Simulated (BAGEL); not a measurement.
# triplet BBr2F at 4 levels

Wanted: a comparison of 4 runs (UHF/3-21G, ROHF/cc-pVDZ, ROHF/6-31G*, UHF/6-31G*) of triplet BBr2F. 

The calculation is run with BAGEL 1.2.2.

6 further runs of the same task are left out: 6 set aside as unsound or not needed.

**1. Starting point**

BBr2F: 4 atoms, total charge 0, spin state triplet. As SMILES of the parent species, `FB(Br)Br`. The shape is that of a PBE0-D4/def2-TZVP optimisation. That shape belongs to the parent species and isn't relaxed for this state.

Bond lengths: F1–B2 1.307 Å, B2–Br3 1.901 Å, B2–Br4 1.901 Å. Angles: F1–B2–Br3 119.1°, F1–B2–Br4 119.1°, Br3–B2–Br4 121.7°.

**2. A single-point energy at UHF/3-21G (density fitting with cc-pvqz-jkfit) (run 1)**

Input file calc.json:

```json
{ "bagel": [

{
  "title": "molecule",
  "basis": "3-21g",
  "df_basis": "cc-pvqz-jkfit",
  "angstrom": true,
  "geometry": [
    { "atom": "F", "xyz": [       1.316550,       0.465960,       0.364370 ] },
    { "atom": "B", "xyz": [       0.123960,       0.043770,       0.034160 ] },
    { "atom": "Br", "xyz": [      -0.483040,      -1.629420,       0.701450 ] },
    { "atom": "Br", "xyz": [      -0.957470,       1.119690,      -1.099980 ] }
  ]
},

{
  "title": "uhf",
  "nopen": 2
},

{
  "title": "print",
  "file": "orbitals.molden",
  "orbitals": true
}

]}
```

Run with:

```bash
BAGEL_NUM_THREADS=1 BAGEL calc.json > calc.out
```

The program printed:

```text
* using 1 threads per process

  ===============================================================
  ===============================================================

  *** Geometry ***

  { "atom" : "F", "xyz" : [      2.487919,      0.880537,      0.688560 ] },
  { "atom" : "B", "xyz" : [      0.234250,      0.082713,      0.064553 ] },
  { "atom" : "Br", "xyz" : [     -0.912813,     -3.079158,      1.325548 ] },
  { "atom" : "Br", "xyz" : [     -1.809356,      2.115907,     -2.078661 ] },

  Number of auxiliary basis functions:      648

  Since a DF basis is specified, we compute 2- and 3-index integrals:
    o Being stored without compression. Storage requirement is 0.020 GB

  Number of basis functions:       62
  Number of electrons      :       84

    * METHOD: MOLECULE                             0.36

  *** Open-shell HF ***

  === Nuclear Repulsion ===
   430.6630164203

      * DIIS with orbital gradients will be used.

  === UHF iteration (3-21g) ===
      0      -5243.33540643          0.03060754           0.24
      1      -5243.40586853          0.01830388           0.26
      2      -5243.42246000          0.01029026           0.25
      3      -5243.42947050          0.00054159           0.25
      4      -5243.42979990          0.00017070           0.27
      5      -5243.42984016          0.00008322           0.25
      6      -5243.42985686          0.00004610           0.24
      7      -5243.42986081          0.00003149           0.27
      8      -5243.42986321          0.00001113           0.28
      9      -5243.42986356          0.00000497           0.25
[... 23 lines of this table left out ...]
     33      -5243.42986369          0.00000002           0.25
     34      -5243.42986369          0.00000002           0.26
     35      -5243.42986369          0.00000001           0.25
     36      -5243.42986369          0.00000001           0.26
    * SCF iteration converged.

    * S^2 (UHF) is 2.0242

    * Permanent dipole moment:
           (    0.865821,     0.305999,     0.238705) a.u.

    * METHOD: UHF                                  9.65

    * METHOD: PRINT                                0.01

  ===============================================================
```

Wall time 10 s (1 thread of Arm Neoverse V2, shared host); peak memory 0.13 GiB.

**3. The energy at ROHF/cc-pVDZ (density fitting with cc-pvqz-jkfit) (run 2)**

Input file hf.json:

```json
{ "bagel": [

{
  "title": "molecule",
  "basis": "cc-pvdz.json",
  "df_basis": "cc-pvqz-jkfit",
  "angstrom": true,
  "geometry": [
    { "atom": "F", "xyz": [       1.316550,       0.465960,       0.364370 ] },
    { "atom": "B", "xyz": [       0.123960,       0.043770,       0.034160 ] },
    { "atom": "Br", "xyz": [      -0.483040,      -1.629420,       0.701450 ] },
    { "atom": "Br", "xyz": [      -0.957470,       1.119690,      -1.099980 ] }
  ]
},

{ "title": "rohf", "nopen": 2 },

{ "title": "print", "file": "orbitals.molden", "orbitals": true }

]}
```

The basis set cc-pVDZ is read from a file made from the Basis Set Exchange's data (not shown).

Run with:

```bash
BAGEL_NUM_THREADS=1 BAGEL hf.json > hf.out
```

The program printed:

```text
* using 1 threads per process

  ===============================================================
  ===============================================================

  *** Geometry ***

  { "atom" : "F", "xyz" : [      2.487919,      0.880537,      0.688560 ] },
  { "atom" : "B", "xyz" : [      0.234250,      0.082713,      0.064553 ] },
  { "atom" : "Br", "xyz" : [     -0.912813,     -3.079158,      1.325548 ] },
  { "atom" : "Br", "xyz" : [     -1.809356,      2.115907,     -2.078661 ] },

  Number of auxiliary basis functions:      648

  Since a DF basis is specified, we compute 2- and 3-index integrals:
    o Being stored without compression. Storage requirement is 0.035 GB

  Number of basis functions:       82
  Number of electrons      :       84

    * METHOD: MOLECULE                             0.45

  *** Open-shell HF ***

  === Nuclear Repulsion ===
   430.6630164203

      * DIIS with orbital gradients will be used.

  === ROHF iteration (cc-pvdz.json) ===
      0      -5268.66209870          0.02169799           0.36
      1      -5268.74548483          0.01397057           0.38
      2      -5268.77243142          0.00808580           0.38
      3      -5268.78736242          0.00066664           0.38
      4      -5268.78757137          0.00020206           0.38
      5      -5268.78764938          0.00006793           0.39
      6      -5268.78765786          0.00002758           0.37
      7      -5268.78766450          0.00001301           0.37
      8      -5268.78766765          0.00000848           0.38
      9      -5268.78766821          0.00000571           0.38
[... 39 lines of this table left out ...]
     49      -5268.78766870          0.00000002           0.38
     50      -5268.78766870          0.00000001           0.38
     51      -5268.78766870          0.00000001           0.37
     52      -5268.78766870          0.00000001           0.37
    * SCF iteration converged.

    * S^2 (ROHF) is 2.0000

    * Permanent dipole moment:
           (    0.722106,     0.255109,     0.199030) a.u.

    * METHOD: ROHF                                19.65

    * METHOD: PRINT                                0.01

  ===============================================================
```

Wall time 20 s (1 thread of Arm Neoverse V2, shared host); peak memory 0.17 GiB.

Run 3 isn't shown in full; the table further down has it.

**4. The energy at UHF/6-31G(d) (density fitting with cc-pvqz-jkfit, spherical functions) (run 4)**

Input file input.json:

```json
{ "bagel": [

{
  "title": "molecule",
  "basis": "6-31gs.json",
  "df_basis": "cc-pvqz-jkfit",
  "angstrom": true,
  "geometry": [
    { "atom": "F", "xyz": [    1.316550,    0.465960,    0.364370 ] },
    { "atom": "B", "xyz": [    0.123960,    0.043770,    0.034160 ] },
    { "atom": "Br", "xyz": [   -0.483040,   -1.629420,    0.701450 ] },
    { "atom": "Br", "xyz": [   -0.957470,    1.119690,   -1.099980 ] }
  ]
},
{
  "title": "uhf",
  "nopen": 2
},
{
  "title": "print",
  "file": "orbitals.molden",
  "orbitals": true
}

]}
```

The basis set 6-31G* is read from a file made from the Basis Set Exchange's data (not shown).

Run with:

```bash
BAGEL_NUM_THREADS=1 BAGEL input.json > input.out
```

The program printed:

```text
* using 1 threads per process

  ===============================================================
  ===============================================================

  *** Geometry ***

  { "atom" : "F", "xyz" : [      2.487919,      0.880537,      0.688560 ] },
  { "atom" : "B", "xyz" : [      0.234250,      0.082713,      0.064553 ] },
  { "atom" : "Br", "xyz" : [     -0.912813,     -3.079158,      1.325548 ] },
  { "atom" : "Br", "xyz" : [     -1.809356,      2.115907,     -2.078661 ] },

  Number of auxiliary basis functions:      648

  Since a DF basis is specified, we compute 2- and 3-index integrals:
    o Being stored without compression. Storage requirement is 0.044 GB

  Number of basis functions:       92
  Number of electrons      :       84

    * METHOD: MOLECULE                             0.49

  *** Open-shell HF ***

  === Nuclear Repulsion ===
   430.6630164203

      * DIIS with orbital gradients will be used.

  === UHF iteration (6-31gs.json) ===
      0      -5268.10043679          0.02384164           0.41
      1      -5268.18420490          0.01488553           0.43
      2      -5268.20794431          0.00881016           0.43
      3      -5268.21986655          0.00053941           0.43
      4      -5268.22025939          0.00013939           0.38
      5      -5268.22031466          0.00006437           0.40
      6      -5268.22033707          0.00002847           0.41
      7      -5268.22034351          0.00001827           0.39
      8      -5268.22034519          0.00001340           0.40
      9      -5268.22034604          0.00000905           0.41
[... 52 lines of this table left out ...]
     62      -5268.22034674          0.00000001           0.44
     63      -5268.22034674          0.00000001           0.44
     64      -5268.22034674          0.00000001           0.44
     65      -5268.22034674          0.00000001           0.43
    * SCF iteration converged.

    * S^2 (UHF) is 2.0344

    * Permanent dipole moment:
           (    0.686144,     0.242627,     0.189442) a.u.

    * METHOD: UHF                                 27.89

    * METHOD: PRINT                                0.01

  ===============================================================
```

Run time: 29 s. Hardware: 1 thread of Arm Neoverse V2, shared host; peak memory 0.19 GiB.

**5. The series**

```csv
run,level,energy (Eh),dipole moment (D),⟨S²⟩,wall time
1,UHF/3-21G (density fitting with cc-pvqz-jkfit),-5243.429864,2.41,2.024,10 s
2,ROHF/cc-pVDZ (density fitting with cc-pvqz-jkfit),-5268.787669,2.01,2.000,20 s
3,"ROHF/6-31G* (density fitting with cc-pvqz-jkfit, spherical functions)",-5268.210675,1.91,2.000,26 s
4,"UHF/6-31G* (density fitting with cc-pvqz-jkfit, spherical functions)",-5268.220347,1.91,2.034,29 s
```

**6. Results**

| quantity | value |
| --- | --- |
| run 4: total energy | -5268.22035 Eh |
| run 4: dipole moment | 1.91 D |
| run 4: ⟨S²⟩ | 2.034 |

The dipole moment (its size) runs from 1.91 D (UHF/6-31G*) to 2.41 D (UHF/3-21G). All runs together took 85 s, the longest 29 s.
